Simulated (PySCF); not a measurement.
# C₆H₅F: core binding energies at several levels of theory

How much do the core binding energies of C₆H₅F (`F[C@]12C=C[C@H]1C=C2`) depend on the level of theory, and what does each level cost?

Programs: PySCF 2.14.0, with density-fitted response routines of our own. Each step states its level of theory. These are calculated values for one molecule in the gas phase, unless marked as measured. Atoms are numbered from 0 throughout.

### Step 1. The molecule as given

12 atoms, charge 0, multiplicity 1; geometry from: GFN2-xTB. The atoms were then displaced at random by about 0.01 Å, so the start is not that level's minimum.

Bonds of the start (Å): F0–C1 1.34, C1–C2 1.51, C2–C3 1.37, C3–C4 1.54, C4–C5 1.52, C5–C6 1.32, C4–C1 1.56, C6–C1 1.51, C2–H7 1.07, C3–H8 1.04, C4–H9 1.06, C5–H10 1.08, C6–H11 1.08.

### Step 2. Geometry optimisation at PBE0-D3(BJ)/def2-SVP

The job: settings as JSON, then the geometry in Å.

```
{"job": {"xc": "PBE0", "basis": "def2-SVP", "d3": "d3bj", "grid": 1, "shake": 0.01, "kind": "geom"}, "charge": 0, "multiplicity": 1}
F     -1.659660     0.379190    -1.424870
C     -0.758370     0.282380    -0.438850
C      0.188190     1.434020    -0.219390
C      1.320130     0.661760    -0.265120
C      0.509910    -0.623550    -0.532820
C     -0.027610    -1.265900     0.732820
C     -1.106490    -0.516340     0.797300
H      0.036250     2.482950    -0.040040
H      2.334780     0.824660    -0.089250
H      0.754650    -1.229460    -1.371330
H      0.393550    -2.032080     1.372010
H     -1.945650    -0.425880     1.470520
```

Launch:

```console
$ OMP_NUM_THREADS=1 python probes_run.py task.json out
```

This one command runs all jobs of the session in turn.

What it wrote:

```text
step   0  E = -330.74497386  max force = 0.074534
step   1  E = -330.75174935  max force = 0.010488
step   2  E = -330.75201516  max force = 0.001616
step   3  E = -330.75203081  max force = 0.001944
step   4  E = -330.75205433  max force = 0.000493
step   5  E = -330.75205567  max force = 0.000416
optimisation converged
```

Run time: 35 s. Hardware: 1 thread of Arm Neoverse V1, shared host; peak memory 0.48 GiB.

Relaxation path:

```
step  energy from step 0 (eV)  largest force component (eV/Å)
   0                   0.0000                          3.8327
   1                  -0.1844                          0.5393
   2                  -0.1916                          0.0831
   3                  -0.1920                          0.1000
   4                  -0.1927                          0.0254
   5                  -0.1927                          0.0214
```

Close pairs (by a distance rule), those that changed most:

```
 bond  before (Å)  after (Å)  change (Å)
C3–H8       1.043      1.093      +0.050
C4–H9       1.063      1.099      +0.036
C2–C3       1.371      1.342      -0.029
C5–C6       1.315      1.342      +0.026
C3–C4       1.543      1.525      -0.018
F0–C1       1.339      1.357      +0.018
C2–H7       1.075      1.093      +0.018
C1–C2       1.507      1.520      +0.013
```

The end geometry stands in the next job.

```
                         at the end point                value
  point group (found at 0.08 Å tolerance)                   Cs
rotational constants (GHz, main isotopes)  3.980, 3.664, 2.462
                        dipole moment (D)                 1.84
```

### Step 3. Core-electron binding energies: SCAN, X2C

The job: settings as JSON, then the geometry in Å.

```
{"job": {"kind": "xps"}, "charge": 0, "multiplicity": 1}
F     -1.803621     0.349042    -1.620347
C     -0.914376     0.265801    -0.598257
C      0.055428     1.423146    -0.423451
C      1.136265     0.628471    -0.438818
C      0.338679    -0.654603    -0.644525
C     -0.249437    -1.313714     0.598069
C     -1.340194    -0.533115     0.623097
H     -0.100880     2.493527    -0.268213
H      2.200213     0.810021    -0.266023
H      0.525693    -1.264082    -1.540058
H      0.137332    -2.080932     1.273510
H     -2.193179    -0.437442     1.299300
```

Method: delta-SCF UKS SCAN, pcX-2 on the ionised atom, pcseg-1 elsewhere, spin-free X2C.

What it wrote:

```text
ground state, core basis on atom 0 (F), 154 functions
  cycle   1  E = -331.30949569  |g| = 6.13e-01
  cycle   2  E = -331.24937943  |g| = 9.04e-01
  cycle   3  E = -331.37768815  |g| = 1.23e-01
  cycle   4  E = -331.38032422  |g| = 3.87e-02
  cycle   5  E = -331.38063529  |g| = 8.47e-03
  cycle   6  E = -331.38064864  |g| = 3.73e-03
  cycle   7  E = -331.38065031  |g| = 8.69e-04
  cycle   8  E = -331.38065155  |g| = 6.87e-04
  cycle   9  E = -331.38065236  |g| = 1.85e-04
  E(ground) = -331.39184682 Eh
hole in F 1s of atom 0
  cycle   1  E = -305.03339975  |g| = 2.58e+00
  cycle   2  E = -304.57643607  |g| = 2.33e+00
  cycle   3  E = -305.66031831  |g| = 7.33e-01
  cycle   4  E = -305.73834411  |g| = 5.95e-01
  cycle   5  E = -305.91731302  |g| = 1.67e-01
  cycle   6  E = -305.93227973  |g| = 4.78e-02
  cycle   7  E = -305.93332904  |g| = 8.61e-03
  cycle   8  E = -305.93335643  |g| = 4.97e-03
  cycle   9  E = -305.93336924  |g| = 8.90e-04
  cycle  10  E = -305.93336874  |g| = 7.89e-04
  cycle  11  E = -305.93337001  |g| = 3.69e-04
  E(ion) = -305.95014400 Eh   <S^2> = 0.7573   hole on atom = 1.000   binding energy = 692.304 eV
ground state, core basis on atom 1 (C), 154 functions
  cycle   1  E = -331.34200190  |g| = 1.00e-01
  cycle   2  E = -331.33954669  |g| = 1.47e-01
  cycle   3  E = -331.34298462  |g| = 2.05e-02
  cycle   4  E = -331.34302386  |g| = 1.19e-02
  cycle   5  E = -331.34306029  |g| = 2.51e-03
  cycle   6  E = -331.34306273  |g| = 5.37e-04
  cycle   7  E = -331.34306183  |g| = 8.31e-05
  E(ground) = -331.35202591 Eh
hole in C 1s of atom 1
  cycle   1  E = -320.00560724  |g| = 1.52e+00
  cycle   2  E = -318.34675225  |g| = 2.44e+00
  cycle   3  E = -320.45288780  |g| = 5.09e-01
  cycle   4  E = -320.44674843  |g| = 4.80e-01
  cycle   5  E = -320.57037552  |g| = 1.15e-01
  cycle   6  E = -320.57635294  |g| = 3.20e-02
  cycle   7  E = -320.57682049  |g| = 1.41e-02
  cycle   8  E = -320.57690081  |g| = 7.98e-03
  cycle   9  E = -320.57694301  |g| = 2.77e-03
  cycle  10  E = -320.57696660  |g| = 2.13e-03
  cycle  11  E = -320.57698494  |g| = 2.10e-03
  cycle  12  E = -320.57699941  |g| = 1.59e-03
  cycle  13  E = -320.57702029  |g| = 1.35e-03
  cycle  14  E = -320.57703841  |g| = 8.78e-04
  cycle  15  E = -320.57704402  |g| = 4.75e-04
  E(ion) = -320.58594886 Eh   <S^2> = 0.7901   hole on atom = 1.000   binding energy = 292.960 eV
ground state, core basis on atom 2 (C), 154 functions
  cycle   1  E = -331.33772678  |g| = 6.01e-02
  cycle   2  E = -331.33734384  |g| = 4.60e-02
  cycle   3  E = -331.33730365  |g| = 4.62e-02
  cycle   4  E = -331.33782144  |g| = 1.19e-02
  cycle   5  E = -331.33785860  |g| = 1.33e-03
  cycle   6  E = -331.33785883  |g| = 5.54e-04
  cycle   7  E = -331.33785856  |g| = 1.12e-04
  E(ground) = -331.34704184 Eh
hole in C 1s of atom 2
  cycle   1  E = -320.07787434  |g| = 1.51e+00
  cycle   2  E = -318.72310254  |g| = 2.18e+00
  cycle   3  E = -320.53067227  |g| = 5.12e-01
  cycle   4  E = -320.61237887  |g| = 3.12e-01
  cycle   5  E = -320.65302150  |g| = 1.22e-01
  cycle   6  E = -320.65898020  |g| = 4.61e-02
  cycle   7  E = -320.65996763  |g| = 1.95e-02
  cycle   8  E = -320.66016918  |g| = 8.85e-03
  cycle   9  E = -320.66023962  |g| = 3.81e-03
  cycle  10  E = -320.66027082  |g| = 3.04e-03
  cycle  11  E = -320.66028933  |g| = 1.64e-03
  cycle  12  E = -320.66029603  |g| = 1.17e-03
  cycle  13  E = -320.66029952  |g| = 9.17e-04
  cycle  14  E = -320.66030245  |g| = 8.08e-04
  cycle  15  E = -320.66030749  |g| = 7.62e-04
  cycle  16  E = -320.66031249  |g| = 6.93e-04
  cycle  17  E = -320.66032537  |g| = 5.24e-04
  cycle  18  E = -320.66032531  |g| = 3.50e-04
  E(ion) = -320.66845591 Eh   <S^2> = 0.8050   hole on atom = 1.000   binding energy = 290.579 eV
ground state, core basis on atom 3 (C), 154 functions
  cycle   1  E = -331.33720281  |g| = 6.22e-02
  cycle   2  E = -331.33635805  |g| = 6.33e-02
  cycle   3  E = -331.33687842  |g| = 4.46e-02
  cycle   4  E = -331.33737347  |g| = 1.25e-02
  cycle   5  E = -331.33741487  |g| = 1.87e-03
  cycle   6  E = -331.33741613  |g| = 3.73e-04
  E(ground) = -331.34646860 Eh
hole in C 1s of atom 3
  cycle   1  E = -320.07094584  |g| = 1.51e+00
  cycle   2  E = -318.71865908  |g| = 2.17e+00
  cycle   3  E = -320.52418703  |g| = 5.00e-01
  cycle   4  E = -320.60541287  |g| = 2.94e-01
  cycle   5  E = -320.64707222  |g| = 1.22e-01
  cycle   6  E = -320.65322485  |g| = 4.90e-02
  cycle   7  E = -320.65441500  |g| = 1.84e-02
  cycle   8  E = -320.65460202  |g| = 9.06e-03
  cycle   9  E = -320.65468944  |g| = 4.71e-03
  cycle  10  E = -320.65474289  |g| = 3.66e-03
  cycle  11  E = -320.65477464  |g| = 2.40e-03
  cycle  12  E = -320.65478871  |g| = 1.57e-03
  cycle  13  E = -320.65479516  |g| = 1.12e-03
  cycle  14  E = -320.65479820  |g| = 8.94e-04
  cycle  15  E = -320.65480240  |g| = 8.53e-04
  cycle  16  E = -320.65480726  |g| = 8.30e-04
  cycle  17  E = -320.65481472  |g| = 7.83e-04
  cycle  18  E = -320.65482610  |g| = 7.12e-04
  cycle  19  E = -320.65483068  |g| = 6.70e-04
  cycle  20  E = -320.65482950  |g| = 3.45e-04
  E(ion) = -320.66297514 Eh   <S^2> = 0.8256   hole on atom = 1.000   binding energy = 290.713 eV
ground state, core basis on atom 4 (C), 154 functions
  cycle   1  E = -331.33781358  |g| = 6.09e-02
  cycle   2  E = -331.33742175  |g| = 4.53e-02
  cycle   3  E = -331.33740732  |g| = 4.52e-02
  cycle   4  E = -331.33792830  |g| = 1.28e-02
  cycle   5  E = -331.33797051  |g| = 1.91e-03
  cycle   6  E = -331.33797188  |g| = 4.95e-04
  E(ground) = -331.34738101 Eh
hole in C 1s of atom 4
  cycle   1  E = -320.06900127  |g| = 1.52e+00
  cycle   2  E = -318.89379077  |g| = 2.16e+00
  cycle   3  E = -320.51330088  |g| = 5.39e-01
  cycle   4  E = -320.53374080  |g| = 4.63e-01
  cycle   5  E = -320.63957487  |g| = 1.10e-01
  cycle   6  E = -320.64408485  |g| = 5.63e-02
  cycle   7  E = -320.64527148  |g| = 1.15e-02
  cycle   8  E = -320.64534515  |g| = 5.68e-03
  cycle   9  E = -320.64537841  |g| = 2.70e-03
  cycle  10  E = -320.64540695  |g| = 2.21e-03
  cycle  11  E = -320.64543087  |g| = 2.14e-03
  cycle  12  E = -320.64544923  |g| = 1.71e-03
  cycle  13  E = -320.64548275  |g| = 1.11e-03
  cycle  14  E = -320.64550040  |g| = 7.46e-04
  cycle  15  E = -320.64550231  |g| = 4.70e-04
  E(ion) = -320.65370510 Eh   <S^2> = 0.7883   hole on atom = 1.000   binding energy = 290.990 eV
```

Wall time 41 s (1 thread of Arm Neoverse V1, shared host); peak memory 0.52 GiB.

The holes in one table. −ε is the ground-state orbital energy:

```
     hole  stands for                                       environment  ΔSCF (eV)  −ε (eV)   ⟨S²⟩
F1s on F0          F0                         fluorine on an sp3 carbon     692.30    666.5  0.757
C1s on C1          C1  allylic fully substituted sp3 carbon bonded to F     292.96    276.1  0.790
C1s on C2      C2, C6                                         alkene CH     290.58    274.0  0.805
C1s on C3      C3, C5                                         alkene CH     290.71    274.2  0.826
C1s on C4          C4                                    allylic sp3 CH     290.99    274.3  0.788
```

Each hole run stands for the others of its class of like atoms.

### Step 4. Core holes by ΔSCF: B3LYP, X2C

The job, as its differences from that of step 3:

```diff
@@ -1,2 +1,2 @@
-{"job": {"kind": "xps"}, "charge": 0, "multiplicity": 1}
+{"job": {"kind": "xps", "xc": "B3LYP"}, "charge": 0, "multiplicity": 1}
 F     -1.803621     0.349042    -1.620347
```

With the program's defaults for keys left out, this is: delta-SCF UKS B3LYP, pcX-2 on the ionised atom, pcseg-1 elsewhere, spin-free X2C.

What it wrote:

```text
ground state, core basis on atom 0 (F), 154 functions
  cycle   1  E = -331.47573211  |g| = 5.52e-01
  cycle   2  E = -331.43827839  |g| = 7.78e-01
  cycle   3  E = -331.52992639  |g| = 8.71e-02
  cycle   4  E = -331.53123117  |g| = 3.13e-02
  cycle   5  E = -331.53144686  |g| = 6.40e-03
  cycle   6  E = -331.53145388  |g| = 3.45e-03
  cycle   7  E = -331.53145510  |g| = 1.05e-03
  cycle   8  E = -331.53145551  |g| = 1.69e-04
  E(ground) = -331.53186892 Eh
hole in F 1s of atom 0
  cycle   1  E = -305.19526843  |g| = 2.60e+00
  cycle   2  E = -304.96412685  |g| = 2.25e+00
  cycle   3  E = -305.96920500  |g| = 5.39e-01
  cycle   4  E = -305.99625934  |g| = 4.51e-01
  cycle   5  E = -306.09666707  |g| = 9.49e-02
  cycle   6  E = -306.10101088  |g| = 2.60e-02
  cycle   7  E = -306.10132371  |g| = 4.57e-03
  cycle   8  E = -306.10133408  |g| = 9.21e-04
  cycle   9  E = -306.10133480  |g| = 1.62e-04
  E(ion) = -306.10179403 Eh   <S^2> = 0.7549   hole on atom = 1.000   binding energy = 691.988 eV
ground state, core basis on atom 1 (C), 154 functions
  cycle   1  E = -331.48594532  |g| = 8.08e-02
  cycle   2  E = -331.48461862  |g| = 1.13e-01
  cycle   3  E = -331.48672029  |g| = 1.12e-02
  cycle   4  E = -331.48671998  |g| = 9.76e-03
  cycle   5  E = -331.48674470  |g| = 9.40e-04
  cycle   6  E = -331.48674632  |g| = 1.17e-04
  E(ground) = -331.48702878 Eh
hole in C 1s of atom 1
  cycle   1  E = -320.15378650  |g| = 1.53e+00
  cycle   2  E = -318.95834435  |g| = 2.24e+00
  cycle   3  E = -320.65030814  |g| = 3.92e-01
  cycle   4  E = -320.67159537  |g| = 2.98e-01
  cycle   5  E = -320.71571063  |g| = 7.54e-02
  cycle   6  E = -320.71824742  |g| = 1.88e-02
  cycle   7  E = -320.71838647  |g| = 4.37e-03
  cycle   8  E = -320.71839532  |g| = 2.48e-03
  cycle   9  E = -320.71840023  |g| = 6.98e-04
  cycle  10  E = -320.71840170  |g| = 2.59e-04
  E(ion) = -320.71872356 Eh   <S^2> = 0.7630   hole on atom = 1.000   binding energy = 293.021 eV
ground state, core basis on atom 2 (C), 154 functions
  cycle   1  E = -331.48238701  |g| = 4.93e-02
  cycle   2  E = -331.48220505  |g| = 4.15e-02
  cycle   3  E = -331.48248201  |g| = 1.84e-02
  cycle   4  E = -331.48254531  |g| = 4.72e-03
  cycle   5  E = -331.48255141  |g| = 8.30e-04
  cycle   6  E = -331.48255064  |g| = 2.52e-04
  E(ground) = -331.48277376 Eh
hole in C 1s of atom 2
  cycle   1  E = -320.22686744  |g| = 1.52e+00
  cycle   2  E = -319.30509044  |g| = 2.01e+00
  cycle   3  E = -320.72062458  |g| = 4.15e-01
  cycle   4  E = -320.76463077  |g| = 2.66e-01
  cycle   5  E = -320.79600096  |g| = 8.25e-02
  cycle   6  E = -320.79924956  |g| = 2.29e-02
  cycle   7  E = -320.79951344  |g| = 5.52e-03
  cycle   8  E = -320.79954299  |g| = 3.48e-03
  cycle   9  E = -320.79956018  |g| = 1.62e-03
  cycle  10  E = -320.79956822  |g| = 1.01e-03
  cycle  11  E = -320.79956906  |g| = 4.41e-04
  E(ion) = -320.79967666 Eh   <S^2> = 0.7746   hole on atom = 1.000   binding energy = 290.702 eV
ground state, core basis on atom 3 (C), 154 functions
  cycle   1  E = -331.48205525  |g| = 4.52e-02
  cycle   2  E = -331.48179119  |g| = 3.80e-02
  cycle   3  E = -331.48196512  |g| = 2.71e-02
  cycle   4  E = -331.48214758  |g| = 5.10e-03
  cycle   5  E = -331.48215273  |g| = 5.34e-04
  cycle   6  E = -331.48215259  |g| = 1.41e-04
  E(ground) = -331.48232150 Eh
hole in C 1s of atom 3
  cycle   1  E = -320.22063981  |g| = 1.52e+00
  cycle   2  E = -319.25813312  |g| = 2.02e+00
  cycle   3  E = -320.71513700  |g| = 4.06e-01
  cycle   4  E = -320.76301741  |g| = 2.44e-01
  cycle   5  E = -320.79026732  |g| = 8.60e-02
  cycle   6  E = -320.79390631  |g| = 2.22e-02
  cycle   7  E = -320.79417885  |g| = 4.65e-03
  cycle   8  E = -320.79421646  |g| = 3.27e-03
  cycle   9  E = -320.79423655  |g| = 1.76e-03
  cycle  10  E = -320.79424748  |g| = 1.04e-03
  cycle  11  E = -320.79424877  |g| = 4.12e-04
  E(ion) = -320.79435787 Eh   <S^2> = 0.7786   hole on atom = 1.000   binding energy = 290.834 eV
ground state, core basis on atom 4 (C), 154 functions
  cycle   1  E = -331.48216715  |g| = 4.39e-02
  cycle   2  E = -331.48211113  |g| = 2.40e-02
  cycle   3  E = -331.48216316  |g| = 1.86e-02
  cycle   4  E = -331.48223911  |g| = 4.37e-03
  cycle   5  E = -331.48224284  |g| = 6.42e-04
  cycle   6  E = -331.48224416  |g| = 2.14e-04
  E(ground) = -331.48243228 Eh
hole in C 1s of atom 4
  cycle   1  E = -320.21846343  |g| = 1.53e+00
  cycle   2  E = -319.31899431  |g| = 2.02e+00
  cycle   3  E = -320.71457696  |g| = 4.02e-01
  cycle   4  E = -320.73696276  |g| = 3.17e-01
  cycle   5  E = -320.78414543  |g| = 6.23e-02
  cycle   6  E = -320.78572513  |g| = 2.67e-02
  cycle   7  E = -320.78598479  |g| = 4.55e-03
  cycle   8  E = -320.78599680  |g| = 1.94e-03
  cycle   9  E = -320.78600040  |g| = 6.57e-04
  cycle  10  E = -320.78600188  |g| = 2.68e-04
  E(ion) = -320.78625935 Eh   <S^2> = 0.7622   hole on atom = 1.000   binding energy = 291.058 eV
```

It took 39 s on 1 thread of Arm Neoverse V1, shared host; peak memory 0.59 GiB.

The holes in one table. −ε is the ground-state orbital energy:

```
     hole  stands for                                       environment  ΔSCF (eV)  −ε (eV)   ⟨S²⟩
F1s on F0          F0                         fluorine on an sp3 carbon     691.99    672.0  0.755
C1s on C1          C1  allylic fully substituted sp3 carbon bonded to F     293.02    279.5  0.763
C1s on C2      C2, C6                                         alkene CH     290.70    277.4  0.775
C1s on C3      C3, C5                                         alkene CH     290.83    277.5  0.779
C1s on C4          C4                                    allylic sp3 CH     291.06    277.6  0.762
```

Each hole run stands for the others of its class of like atoms.

[end of part 1 of 4]
